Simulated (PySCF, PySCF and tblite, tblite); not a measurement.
**C6H9N: a path driven as ring inversion, and NMR exchange**

How fast is ring inversion in C6H9N (`N#CC1CCCC1`), and when do the exchanging lines merge?

Computed with tblite 0.8.0 (tight binding) and PySCF 2.14.0 (DFT, with response routines of our own); each step states its level. Atoms count from 0 throughout.

## 1. The starting structure

16 atoms, charge 0, multiplicity 1; geometry from: force field or distance geometry start.

Bonds of the start (Å): C1–C2 1.45, C2–C3 1.53, C2–C6 1.53, C2–H7 1.10, C3–C4 1.54, C3–H8 1.10, C3–H9 1.09, C4–C5 1.53, C4–H10 1.10, C4–H11 1.09, C5–C6 1.53, C5–H12 1.09, C5–H13 1.10, C6–H14 1.09, C6–H15 1.09, N0–C1 1.18.

## 2. GFN2-xTB relaxation, start minimum

What the job is given:

```
{"job": {"xc": "GFN2-xTB", "basis": "xTB", "kind": "relax"}, "charge": 0, "multiplicity": 1}
N      2.926600     0.043100     0.999800
C      2.007100     0.256300     0.295700
C      0.871900     0.510400    -0.574900
C     -0.257400     1.259800     0.142900
C     -1.038500     0.163400     0.894700
C     -0.765000    -1.139300     0.137100
C      0.176000    -0.774900    -1.016400
H      1.211300     1.090100    -1.443600
H      0.106900     2.026300     0.835600
H     -0.921500     1.731200    -0.577200
H     -2.110000     0.394800     0.916300
H     -0.695600     0.077200     1.925900
H     -1.687100    -1.599500    -0.217300
H     -0.275200    -1.859100     0.809900
H      0.869000    -1.582500    -1.239500
H     -0.426000    -0.588400    -1.900600
```

Launch:

```
OMP_NUM_THREADS=1 python ens_run.py task.json out
```

The driver reads the study from task.json and runs its stages one after another.

The program printed:

```text
step      E/eV     max force
  0    -553.14330    4.017
  1    -552.79041   13.373
  2    -553.22182    1.203
  3    -553.23057    0.504
  4    -553.23920    0.618
  5    -553.24300    0.517
  6    -553.24539    0.141
  7    -553.24589    0.072
  8    -553.24641    0.140
  9    -553.24689    0.153
 10    -553.24732    0.102
 11    -553.24764    0.056
 12    -553.24796    0.106
 13    -553.24836    0.138
 14    -553.24880    0.107
 15    -553.24915    0.045
 16    -553.24940    0.051
 17    -553.24964    0.077
 18    -553.24988    0.071
 19    -553.25013    0.046
 20    -553.25035    0.033
 21    -553.25052    0.042
 22    -553.25065    0.037
 23    -553.25074    0.022
 24    -553.25082    0.019
 25    -553.25090    0.037
 26    -553.25100    0.045
 27    -553.25112    0.039
 28    -553.25123    0.029
 29    -553.25132    0.031
 30    -553.25142    0.039
 31    -553.25156    0.039
 32    -553.25173    0.034
 33    -553.25192    0.032
 34    -553.25207    0.036
 35    -553.25218    0.037
 36    -553.25226    0.025
 37    -553.25231    0.015
 38    -553.25235    0.015
 39    -553.25238    0.016
 40    -553.25240    0.013
 41    -553.25242    0.008
 42    -553.25242    0.005
 43    -553.25243    0.004
 44    -553.25243    0.005
 45    -553.25243    0.004
 46    -553.25243    0.002
 47    -553.17768    2.664
 48    -553.04057    8.422
 49    -553.23883    0.319
 50    -553.24559    0.198
 51    -553.24997    0.090
 52    -553.25070    0.063
 53    -553.25170    0.047
 54    -553.25196    0.043
 55    -553.25237    0.037
 56    -553.25251    0.027
 57    -553.25258    0.025
 58    -553.25265    0.020
 59    -553.25274    0.027
 60    -553.25285    0.026
 61    -553.25297    0.029
 62    -553.25310    0.033
 63    -553.25328    0.032
 64    -553.25347    0.039
 65    -553.25361    0.026
 66    -553.25370    0.020
 67    -553.25376    0.024
 68    -553.25383    0.027
 69    -553.25389    0.020
 70    -553.25393    0.014
 71    -553.25395    0.016
 72    -553.25398    0.019
 73    -553.25404    0.025
 74    -553.25410    0.026
 75    -553.25417    0.019
 76    -553.25421    0.015
 77    -553.25425    0.016
 78    -553.25430    0.023
 79    -553.25435    0.022
 80    -553.25438    0.015
 81    -553.25441    0.012
 82    -553.25443    0.013
 83    -553.25445    0.010
 84    -553.25446    0.006
 85    -553.25446    0.006
 86    -553.25447    0.006
 87    -553.25447    0.008
 88    -553.25448    0.005
 89    -553.25448    0.005
 90    -553.25449    0.006
 91    -553.25450    0.011
 92    -553.25451    0.015
 93    -553.25453    0.015
 94    -553.25456    0.015
 95    -553.25460    0.017
 96    -553.25465    0.017
 97    -553.25471    0.023
 98    -553.25481    0.033
 99    -553.25499    0.047
100    -553.25528    0.075
101    -553.25575    0.092
102    -553.25653    0.070
103    -553.25669    0.165
104    -553.25740    0.114
105    -553.25840    0.052
106    -553.25905    0.069
107    -553.25988    0.079
108    -553.26069    0.074
109    -553.26129    0.143
110    -553.26303    0.094
111    -553.26400    0.195
112    -553.25079    0.484
113    -553.26566    0.075
114    -553.26632    0.118
115    -553.26759    0.194
116    -553.26803    0.093
117    -553.26872    0.108
118    -553.26960    0.110
119    -553.27061    0.056
120    -553.27101    0.076
121    -553.27149    0.060
122    -553.27180    0.056
123    -553.27228    0.042
124    -553.27252    0.057
125    -553.27267    0.037
126    -553.27279    0.028
127    -553.27292    0.030
128    -553.27304    0.035
129    -553.27313    0.026
130    -553.27325    0.027
131    -553.27338    0.029
132    -553.27351    0.036
133    -553.27366    0.037
134    -553.27383    0.031
135    -553.27400    0.034
136    -553.27413    0.031
137    -553.27426    0.024
138    -553.27439    0.030
139    -553.27458    0.050
140    -553.27469    0.054
141    -553.27480    0.054
142    -553.27489    0.035
143    -553.27497    0.026
144    -553.27501    0.012
145    -553.27504    0.020
146    -553.27506    0.011
147    -553.27508    0.010
148    -553.27510    0.011
149    -553.27512    0.010
150    -553.27513    0.015
151    -553.27514    0.008
152    -553.27514    0.009
153    -553.27515    0.007
154    -553.27515    0.005
155    -553.27516    0.004
156    -553.27516    0.003
157    -553.27516    0.002
```

Relaxing gained 0.132 eV and moved the atoms by 0.64 Å on average (rms).

## 3. Relaxed scan, ring torsion 2 driven

What the job is given:

```
{"job": {"xc": "GFN2-xTB", "basis": "xTB", "coordinate": [["t", [3, 4, 5, 6], 1.0]], "kind": "drive"}, "charge": 0, "multiplicity": 1}
N      3.128799     0.591840     0.457945
C      2.095446     0.559699    -0.031036
C      0.782867     0.506227    -0.623233
C     -0.254102     1.190497     0.296819
C     -0.967927     0.033633     0.990601
C     -1.058056    -1.020695    -0.108018
C      0.318810    -0.964220    -0.772276
H      0.836012     1.009768    -1.593090
H      0.217589     1.875293     1.001260
H     -0.962092     1.756909    -0.309864
H     -1.942576     0.322668     1.380553
H     -0.359472    -0.339920     1.815936
H     -1.833102    -0.741535    -0.824172
H     -1.286922    -2.012839     0.277158
H      1.013348    -1.624052    -0.248799
H      0.287963    -1.270637    -1.816931
```

The program printed:

```text
point  coordinate     E/eV
  0     29.100     -553.22600
  1     14.200     -553.25431
  2     -0.000     -553.25172
  3    -14.200     -553.25366
  4    -28.400     -553.26299
  5    -42.500     -553.27460
```

## 4. Nudged elastic band, leg 1

Changed since step 3:

```diff
@@ -1,2 +1,2 @@
-{"job": {"xc": "GFN2-xTB", "basis": "xTB", "coordinate": [["t", [3, 4, 5, 6], 1.0]], "kind": "drive"}, "charge": 0, "multiplicity": 1}
+{"job": {"xc": "GFN2-xTB", "basis": "xTB", "kind": "neb"}, "charge": 0, "multiplicity": 1}
 N      3.128799     0.591840     0.457945
```

The program printed:

```text
image   E - E0 / eV
  0       0.0000
  1       0.0375
  2       0.0162
  3       0.0234
  4       0.0229
  5       0.0129
  6       0.0001
```

The run did not converge, so its numbers are no properties of the molecule.

## 5. Saddle search, leg 1

What the job is given:

```
{"job": {"xc": "GFN2-xTB", "basis": "xTB", "kind": "saddle"}, "charge": 0, "multiplicity": 1}
N      3.148282     0.573160     0.448098
C      2.111122     0.545439    -0.033143
C      0.792412     0.518660    -0.615541
C     -0.215667     1.202411     0.331586
C     -1.039717     0.079074     0.962526
C     -1.018444    -1.067165    -0.050040
C      0.305179    -0.935266    -0.813685
H      0.845536     1.051573    -1.570071
H      0.291318     1.803853     1.086371
H     -0.863156     1.862849    -0.247338
H     -2.052296     0.404362     1.196512
H     -0.564015    -0.246837     1.889980
H     -1.853924    -0.952803    -0.744269
H     -1.113461    -2.039029     0.431176
H      1.044012    -1.626619    -0.402645
H      0.182819    -1.173662    -1.869519
```

The program printed:

```text
step      E/eV     max force
  0    -553.22600   0.3426
  1    -553.25340   0.0862
  2    -553.26464   0.1571
  3    -553.25941   0.0474
  4    -553.26577   0.0761
  5    -553.27004   0.1002
  6    -553.27312   0.0457
  7    -553.27216   0.1514
  8    -553.27325   0.0122
  9    -553.27296   0.0122
 10    -553.27265   0.0101
 11    -553.27217   0.0094
 12    -553.27142   0.0287
 13    -553.27189   0.0047
 14    -553.27147   0.0104
 15    -553.27102   0.0104
 16    -553.27056   0.0070
 17    -553.26985   0.0168
 18    -553.26911   0.0174
 19    -553.26833   0.0168
 20    -553.26715   0.0259
 21    -553.26598   0.0159
 22    -553.26461   0.0307
 23    -553.26327   0.0322
 24    -553.26194   0.0351
 25    -553.26065   0.0375
 26    -553.25950   0.0204
 27    -553.25828   0.0364
 28    -553.25720   0.0388
 29    -553.25623   0.0401
 30    -553.25536   0.0412
 31    -553.25469   0.0208
 32    -553.25398   0.0396
 33    -553.25345   0.0390
 34    -553.25302   0.0399
 35    -553.25270   0.0373
 36    -553.25256   0.0186
 37    -553.25237   0.0361
 38    -553.25235   0.0343
 39    -553.25242   0.0343
 40    -553.25244   0.0036
lowest wavenumbers (cm-1): -39.4 108.3 172.0 272.9 438.8 528.7
```

Point group Cs; 1 imaginary mode, 39i cm⁻¹, carried by C4, C5, H11, H10. Steps downhill from it reached both ends.

## 6. Shieldings, start: B3LYP/pcSseg-1

What the job is given:

```
{"job": {"kind": "nmr", "xc": "B3LYP", "basis": "pcSseg-1", "pop": false}, "charge": 0, "multiplicity": 1}
N      3.128799     0.591840     0.457945
C      2.095446     0.559699    -0.031036
C      0.782867     0.506227    -0.623233
C     -0.254102     1.190497     0.296819
C     -0.967927     0.033633     0.990601
C     -1.058056    -1.020695    -0.108018
C      0.318810    -0.964220    -0.772276
H      0.836012     1.009768    -1.593090
H      0.217589     1.875293     1.001260
H     -0.962092     1.756909    -0.309864
H     -1.942576     0.322668     1.380553
H     -0.359472    -0.339920     1.815936
H     -1.833102    -0.741535    -0.824172
H     -1.286922    -2.012839     0.277158
H      1.013348    -1.624052    -0.248799
H      0.287963    -1.270637    -1.816931
```

The program printed:

```text
coarse grid: 13160 points
cycle   1  E = -288.6380486861  dE =  8.487e-01  |g| = 5.280e-01  |ddm| = 3.597e+00
cycle   2  E = -288.4823302450  dE =  1.557e-01  |g| = 1.001e+00  |ddm| = 1.327e+00
cycle   3  E = -288.7001575325  dE = -2.178e-01  |g| = 1.957e-01  |ddm| = 8.808e-01
cycle   4  E = -288.7085043094  dE = -8.347e-03  |g| = 5.471e-02  |ddm| = 1.732e-01
cycle   5  E = -288.7091668257  dE = -6.625e-04  |g| = 1.050e-02  |ddm| = 5.732e-02
cycle   6  E = -288.7091920178  dE = -2.519e-05  |g| = 2.281e-03  |ddm| = 1.209e-02
cycle   7  E = -288.7091932683  dE = -1.251e-06  |g| = 2.900e-04  |ddm| = 2.905e-03
final grid: 126592 points
cycle   8  E = -288.7670628220  dE = -4.198e-05  |g| = 6.034e-03  |ddm| = 2.581e-02
cycle   9  E = -288.7670565226  dE =  6.299e-06  |g| = 7.901e-03  |ddm| = 1.194e-02
cycle  10  E = -288.7670720584  dE = -1.554e-05  |g| = 9.523e-04  |ddm| = 6.943e-03
cycle  11  E = -288.7670721802  dE = -1.218e-07  |g| = 6.177e-04  |ddm| = 1.180e-03
cycle  12  E = -288.7670722571  dE = -7.697e-08  |g| = 1.039e-04  |ddm| = 4.259e-04
cycle  13  E = -288.7670722596  dE = -2.474e-09  |g| = 2.255e-05  |ddm| = 1.076e-04
cycle  14  E = -288.7670722597  dE = -1.119e-10  |g| = 4.013e-06  |ddm| = 2.575e-05
converged SCF energy = -288.7670722597

GIAO shielding tensors (ppm)
atom      isotropic    diamagn.    paramagn.     s11        s22        s33       span
  0 N      -29.308     341.749    -371.056   -197.343   -172.830    282.250    479.593
  1 C       53.541     259.978    -206.436    -74.486    -61.182    296.292    370.778
  2 C      155.681     249.522     -93.841    131.611    167.332    168.100     36.489
  3 C      143.709     246.610    -102.902    114.307    154.575    162.244     47.938
  4 C      150.336     246.965     -96.629    126.043    159.586    165.380     39.337
  5 C      149.127     247.396     -98.269    123.145    157.704    166.533     43.389
  6 C      145.113     246.404    -101.291    115.152    152.654    167.534     52.383
  7 H       29.173      29.370      -0.196     25.502     26.531     35.487      9.985
  8 H       29.671      30.212      -0.541     25.365     28.094     35.554     10.189
  9 H       30.040      30.660      -0.620     25.157     28.221     36.741     11.584
 10 H       30.010      29.597       0.412     25.416     27.262     37.350     11.934
 11 H       30.130      31.021      -0.890     26.280     27.979     36.132      9.852
 12 H       30.460      30.646      -0.186     25.784     28.246     37.352     11.568
 13 H       29.853      29.606       0.248     25.402     27.146     37.012     11.609
 14 H       29.914      30.759      -0.845     24.965     29.307     35.471     10.505
 15 H       29.564      29.729      -0.165     24.924     27.902     35.866     10.941
```

It took 18 s on 1 thread of AMD EPYC 7B13, shared host; peak memory 0.76 GiB.

This run: HOMO -8.78 eV, LUMO 0.27 eV; dipole 4.23 D.

## 7. Shieldings, saddle of leg 1: B3LYP/pcSseg-1

What the job is given:

```
{"job": {"kind": "nmr", "xc": "B3LYP", "basis": "pcSseg-1", "pop": false}, "charge": 0, "multiplicity": 1}
N      2.796657    -0.066271     1.015787
C      1.941768     0.190396     0.301191
C      0.856710     0.509401    -0.594224
C     -0.247983     1.270958     0.151401
C     -1.007417     0.179234     0.914324
C     -0.750677    -1.136199     0.151836
C      0.137683    -0.770430    -1.042220
H      1.264693     1.078459    -1.435175
H      0.151164     2.038489     0.813867
H     -0.898147     1.751686    -0.581409
H     -2.069947     0.411236     0.975150
H     -0.625100     0.101766     1.932108
H     -1.678533    -1.601604    -0.177627
H     -0.232529    -1.846314     0.796236
H      0.832317    -1.568428    -1.302376
H     -0.470658    -0.542380    -1.918869
```

The program printed:

```text
coarse grid: 13160 points
cycle   1  E = -288.6383774128  dE =  8.457e-01  |g| = 5.232e-01  |ddm| = 3.595e+00
cycle   2  E = -288.4890851193  dE =  1.493e-01  |g| = 9.826e-01  |ddm| = 1.298e+00
cycle   3  E = -288.6993502739  dE = -2.103e-01  |g| = 1.978e-01  |ddm| = 8.575e-01
cycle   4  E = -288.7078237451  dE = -8.473e-03  |g| = 5.538e-02  |ddm| = 1.765e-01
cycle   5  E = -288.7085000536  dE = -6.763e-04  |g| = 9.382e-03  |ddm| = 5.694e-02
cycle   6  E = -288.7085196401  dE = -1.959e-05  |g| = 2.306e-03  |ddm| = 1.139e-02
cycle   7  E = -288.7085209442  dE = -1.304e-06  |g| = 2.627e-04  |ddm| = 3.083e-03
final grid: 126592 points
cycle   8  E = -288.7670688659  dE = -4.082e-05  |g| = 6.284e-03  |ddm| = 2.787e-02
cycle   9  E = -288.7670609233  dE =  7.943e-06  |g| = 8.503e-03  |ddm| = 1.247e-02
cycle  10  E = -288.7670787068  dE = -1.778e-05  |g| = 1.343e-03  |ddm| = 7.565e-03
cycle  11  E = -288.7670790107  dE = -3.039e-07  |g| = 6.108e-04  |ddm| = 1.325e-03
cycle  12  E = -288.7670790876  dE = -7.689e-08  |g| = 7.713e-05  |ddm| = 4.065e-04
cycle  13  E = -288.7670790890  dE = -1.352e-09  |g| = 2.299e-05  |ddm| = 9.807e-05
cycle  14  E = -288.7670790891  dE = -1.230e-10  |g| = 3.940e-06  |ddm| = 2.747e-05
converged SCF energy = -288.7670790891

GIAO shielding tensors (ppm)
atom      isotropic    diamagn.    paramagn.     s11        s22        s33       span
  0 N      -33.754     342.227    -375.981   -207.993   -182.454    289.185    497.178
  1 C       55.957     260.976    -205.020    -70.091    -56.960    294.920    365.011
  2 C      150.430     250.279     -99.849    135.109    157.212    158.968     23.860
  3 C      145.301     246.690    -101.389    118.877    150.089    166.936     48.059
  4 C      156.386     246.802     -90.416    125.496    169.384    174.279     48.783
  5 C      156.273     246.837     -90.564    125.470    169.211    174.136     48.666
  6 C      145.232     246.683    -101.451    118.981    150.020    166.694     47.713
  7 H       29.088      29.365      -0.276     24.691     26.853     35.721     11.030
  8 H       29.747      30.084      -0.337     25.693     27.512     36.035     10.342
  9 H       30.174      30.742      -0.568     25.286     28.056     37.181     11.894
 10 H       29.965      29.730       0.235     24.954     27.902     37.038     12.084
 11 H       29.703      30.657      -0.954     25.444     27.486     36.178     10.734
 12 H       29.965      29.727       0.238     24.975     27.887     37.034     12.059
 13 H       29.702      30.696      -0.994     25.473     27.476     36.156     10.683
 14 H       29.757      30.088      -0.331     25.706     27.499     36.066     10.361
 15 H       30.188      30.756      -0.567     25.332     28.046     37.187     11.855
```

It took 16 s on 1 thread of AMD EPYC 7B13, shared host; peak memory 0.82 GiB.

In short: HOMO -8.82 eV, LUMO 0.25 eV; dipole 4.03 D.

## 8. Kinetics and line shapes

What the job is given:

```
{"job": {"smiles": "N#CC1CCCC1", "charge": 0, "mult": 1, "motion": "ring", "what": "5-membered ring", "atoms": [2, 3, 4, 5, 6], "ring": [2, 3, 4, 5, 6], "study": "path", "level": {"kind": "nmr", "xc": "B3LYP", "basis": "pcSseg-1"}, "fields": [100, 200, 600], "first": 2, "seed": 393, "kind": "path"}, "charge": 0, "multiplicity": 1}
N      3.128799     0.591840     0.457945
C      2.095446     0.559699    -0.031036
C      0.782867     0.506227    -0.623233
C     -0.254102     1.190497     0.296819
C     -0.967927     0.033633     0.990601
C     -1.058056    -1.020695    -0.108018
C      0.318810    -0.964220    -0.772276
H      0.836012     1.009768    -1.593090
H      0.217589     1.875293     1.001260
H     -0.962092     1.756909    -0.309864
H     -1.942576     0.322668     1.380553
H     -0.359472    -0.339920     1.815936
H     -1.833102    -0.741535    -0.824172
H     -1.286922    -2.012839     0.277158
H      1.013348    -1.624052    -0.248799
H      0.287963    -1.270637    -1.816931
```

The program printed:

```text
stationary points (kcal/mol above the start)
  n  kind          group   xTB      DFT    lowest mode
  0  minimum      C1       0.00     0.00      28.5
  1  saddle       Cs       0.52    -0.31     -39.4
  2  minimum      C1       0.00     0.00      29.6

GFN2-xTB energies: T/K, barrier G, reaction G (kcal/mol), k forward, k back (1/s)
 150.00     0.61     0.01      4e+11   4.08e+11
 200.00     0.71     0.01   7.02e+11   7.15e+11
 250.00     0.82     0.01      1e+12   1.02e+12
 298.15     0.94     0.01   1.28e+12    1.3e+12
 350.00     1.08     0.01   1.55e+12   1.58e+12
 400.00     1.22     0.02    1.8e+12   1.83e+12
 500.00     1.53     0.02   2.23e+12   2.27e+12

B3LYP/pcSseg-1 + D3(BJ) energies: T/K, barrier G, reaction G (kcal/mol), k forward, k back (1/s)
 150.00    -0.22     0.00    6.6e+12   6.68e+12
 200.00    -0.13     0.01   5.75e+12   5.82e+12
 250.00    -0.02     0.01    5.4e+12   5.48e+12
 298.15     0.10     0.01   5.24e+12   5.32e+12
 350.00     0.24     0.01   5.17e+12   5.25e+12
 400.00     0.38     0.01   5.14e+12   5.23e+12
 500.00     0.70     0.02   5.17e+12   5.26e+12
```

Barriers by level (kcal/mol; entropies in cal/(mol K)). Zero-point and thermal terms come from xTB in every row. ΔG‡ leaves symmetry out; the rate counts one path; effective ΔG‡, where given, is the barrier that would give that rate by Eyring's equation alone:

| level | ΔE‡ | with zero-point | ΔH‡ | ΔS‡ | ΔG‡ (298 K) | ΔE of reaction | k at 298 K (1/s) | effective ΔG‡ |
| --- | --- | --- | --- | --- | --- | --- | --- | --- |
| GFN2-xTB | 0.52 | 0.43 | -0.02 | -3.2 | 0.94 | 0.00 | 1.3e+12 | 0.94 |
| B3LYP/pcSseg-1 + D3(BJ) | -0.31 | -0.40 | -0.85 | -3.2 | 0.10 | 0.00 | – | – |

Where the barrier is not positive, the rates in the log have no meaning.

## 9. Summary of results

```
                               quantity                                                      value
                     barrier (GFN2-xTB)                                           ΔE‡ 0.5 kcal/mol
xTB's saddle at B3LYP/pcSseg-1 + D3(BJ)  -0.3 kcal/mol from the start, -0.4 with zero-point energy
stages that failed or stayed incomplete                                                          1
```

What this shows: On the xTB geometries B3LYP/pcSseg-1 + D3(BJ) finds no proper saddle: the saddle lies below the start, so these points are not stationary on its surface, or the level is too crude. No rate or coalescence follows from it.
